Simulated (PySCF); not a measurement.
# C₅H₆N₂OS: runs on many settings, part 2 of 2

PySCF 2.14.0. Atoms count from 0. The steps go on from the part before.

**5. Spin-spin couplings: mPW1PW91/cc-pVDZ**

What the job is given:

```
{"job": {"kind": "j", "xc": "mPW1PW91", "basis": "cc-pVDZ"}, "charge": 0, "multiplicity": 1}
C     -2.282896     0.120344    -0.542407
S     -1.467732     0.467258     1.084696
O     -1.651606    -0.732154     1.896613
C      0.215622     0.299420     0.374791
C      0.967378    -0.818189     0.669652
C      2.243294    -0.877216     0.109901
N      2.727532     0.084762    -0.650881
N      2.021719     1.140799    -0.912153
C      0.802175     1.273889    -0.428760
H     -1.954698    -0.844030    -0.915244
H     -2.027200     0.914712    -1.233701
H     -3.353706     0.102296    -0.366345
H      0.566092    -1.593531     1.305934
H      2.900776    -1.718188     0.278141
H      0.288836     2.187817    -0.692149
```

With the program's defaults for keys left out, this is: mPW1PW91/cc-pVDZ indirect spin-spin coupling, non-relativistic, gas phase.

The log of the run:

```text
coarse grid: 13984 points
cycle   1  E = -776.7154469922  dE =  1.963e+00  |g| = 9.005e-01  |ddm| = 7.678e+00
cycle   2  E = -775.7851787437  dE =  9.303e-01  |g| = 2.265e+00  |ddm| = 4.477e+00
cycle   3  E = -776.8738375760  dE = -1.089e+00  |g| = 1.955e-01  |ddm| = 3.372e+00
cycle   4  E = -776.8798612696  dE = -6.024e-03  |g| = 1.320e-01  |ddm| = 5.489e-01
cycle   5  E = -776.8842717918  dE = -4.411e-03  |g| = 2.942e-02  |ddm| = 2.368e-01
cycle   6  E = -776.8844601840  dE = -1.884e-04  |g| = 1.265e-02  |ddm| = 5.859e-02
cycle   7  E = -776.8845017964  dE = -4.161e-05  |g| = 1.903e-03  |ddm| = 2.061e-02
cycle   8  E = -776.8845026164  dE = -8.200e-07  |g| = 7.835e-04  |ddm| = 3.748e-03
final grid: 133216 points
cycle   9  E = -776.9026555913  dE = -2.276e-05  |g| = 7.262e-03  |ddm| = 6.371e-02
cycle  10  E = -776.9026435176  dE =  1.207e-05  |g| = 1.019e-02  |ddm| = 3.078e-02
cycle  11  E = -776.9026686724  dE = -2.515e-05  |g| = 2.199e-03  |ddm| = 1.836e-02
cycle  12  E = -776.9026696496  dE = -9.773e-07  |g| = 2.784e-04  |ddm| = 3.307e-03
cycle  13  E = -776.9026696661  dE = -1.650e-08  |g| = 1.388e-04  |ddm| = 6.598e-04
cycle  14  E = -776.9026696705  dE = -4.383e-09  |g| = 5.241e-05  |ddm| = 2.510e-04
cycle  15  E = -776.9026696712  dE = -6.494e-10  |g| = 1.625e-05  |ddm| = 1.006e-04
converged SCF energy = -776.9026696712

Indirect spin-spin couplings (Hz)
  i      j    bonds     total        FC       PSO       DSO        SD
  0 C    9 H    1    142.725   141.541     0.363     0.821         -
  0 C   10 H    1    132.744   131.403     0.533     0.807         -
  0 C   11 H    1    138.316   137.030     0.523     0.763         -
  0 C   12 H    4     -0.955    -0.905     0.044    -0.094         -
  0 C   13 H    5      0.268     0.336     0.126    -0.195         -
  0 C   14 H    4     -0.434    -0.519    -0.054     0.139         -
  1 S    9 H    2     -0.227    -0.076    -0.142    -0.009         -
  1 S   10 H    2      1.302     1.210     0.089     0.003         -
  1 S   11 H    2      1.741     1.759    -0.015    -0.003         -
  1 S   12 H    3      0.590     0.683    -0.112     0.018         -
  1 S   13 H    4      0.204     0.244     0.036    -0.076         -
  1 S   14 H    3     -0.024    -0.080     0.008     0.048         -
  2 O    9 H    3     -0.308    -0.126    -0.175    -0.007         -
  2 O   10 H    3     -0.684    -1.223     0.191     0.347         -
  2 O   11 H    3      0.059     0.397    -0.406     0.068         -
  2 O   12 H    4     -0.200    -0.096     0.203    -0.306         -
  2 O   14 H    4      0.287    -0.014     0.064     0.238         -
  3 C    9 H    3      3.704     3.495    -0.153     0.361         -
  3 C   10 H    3      0.154     0.063    -0.194     0.285         -
  3 C   11 H    3      6.484     6.676     0.139    -0.332         -
  3 C   12 H    2     -4.955    -3.682    -1.200    -0.073         -
  3 C   13 H    3      4.802     4.932     0.289    -0.419         -
  3 C   14 H    2      3.329     4.283    -0.844    -0.110         -
  4 C   11 H    4      0.638     0.745     0.171    -0.278         -
  4 C   12 H    1    157.948   157.407    -0.558     1.099         -
  4 C   13 H    2      5.772     6.806    -0.758    -0.276         -
  4 C   14 H    3      3.214     3.391     0.292    -0.469         -
  5 C   11 H    5     -0.195    -0.096     0.146    -0.245         -
  5 C   12 H    2     -0.217     0.921    -0.904    -0.234         -
  5 C   13 H    1    171.829   171.509    -0.704     1.024         -
  5 C   14 H    4     -2.418    -2.360     0.414    -0.471         -
  6 N   11 H    6     -0.207    -0.254    -0.054     0.101         -
  6 N   12 H    3     -0.654    -0.628    -0.224     0.199         -
  6 N   13 H    2     -8.073    -9.620     1.441     0.106         -
  6 N   14 H    3     -2.731    -3.122     0.144     0.247         -
  7 N   11 H    5      0.169     0.120    -0.051     0.100         -
  7 N   13 H    3     -2.830    -3.199     0.111     0.258         -
  7 N   14 H    2     -7.747    -9.279     1.447     0.085         -
  8 C   10 H    4      0.453     0.292    -0.240     0.401         -
  8 C   11 H    4      0.170     0.269     0.123    -0.222         -
  8 C   12 H    3      3.195     3.334     0.299    -0.438         -
  8 C   13 H    4     -2.463    -2.389     0.397    -0.471         -
  8 C   14 H    1    171.007   170.512    -0.666     1.161         -
  9 H   10 H    2    -11.052   -10.810     2.067    -2.309         -
  9 H   11 H    2    -10.905   -10.697     2.096    -2.304         -
  9 H   12 H    5      0.384     0.131    -0.390     0.643         -
 10 H   11 H    2    -11.659   -11.415     2.177    -2.422         -
 10 H   12 H    5     -0.378     0.046     0.633    -1.058         -
 10 H   13 H    6     -0.320    -0.022     0.566    -0.864         -
 10 H   14 H    5      0.786    -0.011    -1.268     2.065         -
 11 H   12 H    5     -0.477    -0.058     0.537    -0.955         -
 11 H   14 H    5     -0.384    -0.170     0.442    -0.656         -
 12 H   13 H    3      3.187     3.219     0.307    -0.339         -
 12 H   14 H    4      0.667     1.345     1.240    -1.918         -
 13 H   14 H    5      0.624     1.317     1.291    -1.983         -
```

Run time: 34 s. Hardware: 1 thread of Intel Xeon at 2.70GHz, shared host; peak memory 0.84 GiB.

This basis has no tight s functions, so the Fermi-contact terms are rough.

Couplings of 1 Hz or more, nine at most for each number of bonds, with means over like pairs (isotopes 13C, 1H, 15N, 17O, 33S):

```csv
pair,bonds,J (Hz),Fermi contact (Hz),dihedral (°)
C5–H13,1,171.8,171.5,–
C8–H14,1,171.0,170.5,–
C4–H12,1,157.9,157.4,–
C0–H9,1,137.9,136.7,–
H9–H10,2,-11.2,-11.0,–
N6–H13,2,-8.1,-9.6,–
N7–H14,2,-7.7,-9.3,–
C4–H13,2,5.8,6.8,–
C3–H12,2,-5.0,-3.7,–
C3–H14,2,3.3,4.3,–
C3–H13,3,4.8,4.9,-179
C3–H9,3,3.4,3.4,–
C4–H14,3,3.2,3.4,-179
C8–H12,3,3.2,3.3,179
H12–H13,3,3.2,3.2,1
N7–H13,3,-2.8,-3.2,-180
N6–H14,3,-2.7,-3.1,180
C8–H13,4,-2.5,-2.4,–
C5–H14,4,-2.4,-2.4,–
```

The spin-dipole term was not solved, so all couplings lack that part.

The response was solved for the nuclei of H alone, so couplings that need other nuclei can be missing.

Quadrupole couplings from the field gradients of the same density:

```csv
atom,isotope,eQq/h (MHz),η
S1,33S,28.1,0.11
O2,17O,-9.967,0.36
N6,14N,-5.811,0.15
N7,14N,-5.711,0.15
```

Shifts (B3LYP/6-31G, unscaled) and these couplings together give the proton spectrum at 400 MHz below.

¹H NMR δ 10.28 (d, J = 3.2 Hz, 1H), 9.82 (s, 1H), 8.21 (d, J = 3.2 Hz, 1H), 2.44 (s, 3H).

**6. Shielding tensors: wB97X-D/pcSseg-1**

Same as in step 5 but for these lines:

```diff
@@ -1,2 +1,2 @@
-{"job": {"kind": "j", "xc": "mPW1PW91", "basis": "cc-pVDZ"}, "charge": 0, "multiplicity": 1}
+{"job": {"kind": "nmr", "xc": "wB97X-D", "basis": "pcSseg-1", "pop": true, "scf": {"guess": "1e", "max_cycle": 69}}, "charge": 0, "multiplicity": 1}
 C     -2.282896     0.120344    -0.542407
```

Level: GIAO wB97X-D/pcSseg-1 NMR shielding, non-relativistic, gas phase.

The log of the run:

```text
final grid: 133216 points
cycle   1  E = -442.2111969865  dE =  1.670e+02  |g| = 1.940e+01  |ddm| = 1.732e+02
cycle   2  E = -338.1650159536  dE =  1.040e+02  |g| = 3.377e+01  |ddm| = 1.839e+02
cycle   3  E = -609.6528434400  dE = -2.715e+02  |g| = 2.255e+01  |ddm| = 3.161e+01
cycle   4  E = -712.7666870601  dE = -1.031e+02  |g| = 1.347e+01  |ddm| = 3.922e+01
cycle   5  E = -761.2294594048  dE = -4.846e+01  |g| = 7.701e+00  |ddm| = 2.063e+01
cycle   6  E = -741.7525303458  dE =  1.948e+01  |g| = 9.859e+00  |ddm| = 2.809e+01
cycle   7  E = -775.3844971131  dE = -3.363e+01  |g| = 2.096e+00  |ddm| = 2.630e+01
cycle   8  E = -776.2693791870  dE = -8.849e-01  |g| = 1.495e+00  |ddm| = 3.620e+00
cycle   9  E = -776.7455115175  dE = -4.761e-01  |g| = 1.900e-01  |ddm| = 1.426e+00
cycle  10  E = -776.7533187439  dE = -7.807e-03  |g| = 1.104e-01  |ddm| = 3.142e-01
cycle  11  E = -776.7555510963  dE = -2.232e-03  |g| = 4.316e-02  |ddm| = 1.342e-01
cycle  12  E = -776.7560162719  dE = -4.652e-04  |g| = 1.604e-02  |ddm| = 6.288e-02
cycle  13  E = -776.7560935080  dE = -7.724e-05  |g| = 6.387e-03  |ddm| = 2.590e-02
cycle  14  E = -776.7561091028  dE = -1.559e-05  |g| = 1.519e-03  |ddm| = 1.205e-02
cycle  15  E = -776.7561104212  dE = -1.318e-06  |g| = 7.304e-04  |ddm| = 2.655e-03
cycle  16  E = -776.7561108554  dE = -4.342e-07  |g| = 2.850e-04  |ddm| = 1.857e-03
cycle  17  E = -776.7561109057  dE = -5.029e-08  |g| = 1.085e-04  |ddm| = 6.016e-04
cycle  18  E = -776.7561109146  dE = -8.973e-09  |g| = 2.129e-05  |ddm| = 2.816e-04
cycle  19  E = -776.7561109150  dE = -4.197e-10  |g| = 7.929e-06  |ddm| = 7.154e-05
converged SCF energy = -776.7561109150

GIAO shielding tensors (ppm)
atom      isotropic    diamagn.    paramagn.     s11        s22        s33       span
  0 C      134.386     254.112    -119.726     99.023    124.165    179.971     80.948
  1 S      199.908    1053.041    -853.133     43.142    104.209    452.372    409.230
  2 O      306.002     397.905     -91.904     93.644    324.590    499.771    406.127
  3 C       24.991     270.391    -245.401    -67.573      0.009    142.537    210.110
  4 C       61.369     253.135    -191.766    -61.360     40.378    205.089    266.449
  5 C       28.619     251.480    -222.861   -101.286     39.376    147.765    249.050
  6 N     -206.082     322.002    -528.085   -662.952   -211.249    255.955    918.908
  7 N     -200.604     321.930    -522.534   -646.623   -208.442    253.253    899.875
  8 C       35.540     249.623    -214.083    -87.936     45.636    148.919    236.856
  9 H       29.365      32.076      -2.711     26.373     28.796     32.927      6.553
 10 H       29.899      31.603      -1.704     25.865     28.701     35.131      9.266
 11 H       28.888      28.658       0.230     25.871     26.336     34.458      8.587
 12 H       23.617      33.439      -9.821     19.746     21.310     29.795     10.049
 13 H       21.917      28.986      -7.069     18.949     19.064     27.738      8.789
 14 H       22.510      31.352      -8.842     18.429     19.661     29.440     11.011
```

It took 72 s on 1 thread of Intel Xeon at 2.70GHz, shared host; peak memory 1.1 GiB.

Despite a poor start guess, the SCF converged in 19 cycles.

Key values: δ C3 162.1, C5 158.5, C8 151.5, C4 125.7, H13 9.92, H14 9.32 ppm.

**7. Comparing the runs: NMR shifts**

Shifts (ppm) of some atoms, chosen among heavy atoms and hydrogens apart, with basis size and wall time:

```csv
run,C5,C4,H13,H14,O2,N6,N7,functions,time
B3LYP/6-31G,145.2,111.0,10.28,9.82,46.6,444.9,437.5,97,27 s
PBE0/cc-pVDZ,150.6,118.7,9.80,9.32,35.9,439.6,435.8,160,37 s
wB97X-D/pcSseg-1,158.5,125.7,9.92,9.32,28.7,472.1,466.6,190,72 s
```

**8. Results**

What follows sums up all 2 parts.

| quantity | value |
| --- | --- |
| ¹³C shifts against TMS (B3LYP/6-31G) | 153.4, 145.2, 139.5, 111.0, 49.0 ppm |
| ¹H shifts against TMS (B3LYP/6-31G, means over atoms taken as alike) | 10.28, 9.82, 8.21, 2.44 ppm |
| ¹⁷O shifts against H2O (B3LYP/6-31G) | 46.6 ppm |
| ¹⁵N shifts against NH3 (B3LYP/6-31G) | 444.9, 437.5 ppm |
| shieldings of S (B3LYP/6-31G) | S1 316.4 ppm |
| largest coupling of the table (mPW1PW91/cc-pVDZ) | ¹J(C,H) C5–H13, 171.8 Hz |
| range of the shift of N6 | 439.6 to 472.1 ppm |
| property runs in this session | 5, of which 0 failed and 1 gave unsound results |

In words: Single values in the summary come from the first run of each kind that ended normally (B3LYP/6-31G; mPW1PW91/cc-pVDZ), which need not be the best level. NICS(1)zz of -26 ppm above the planar ring from C3 marks a diatropic (aromatic) ring current. In the run at mPW1PW91/cc-pVDZ, the largest coupling of the table is C5–H13, 171.8 Hz, of which the Fermi-contact term gives 171.5 Hz. Couplings across rotatable bonds belong to this one conformer; where others are populated, the observed values are averages. Among the atoms with a shift in every run: In ppm, N6 moves most: its shift spreads over 32.6 ppm, from 439.6 (PBE0/cc-pVDZ) to 472.1 (wB97X-D/pcSseg-1). Couplings from bases without tight functions are rough.
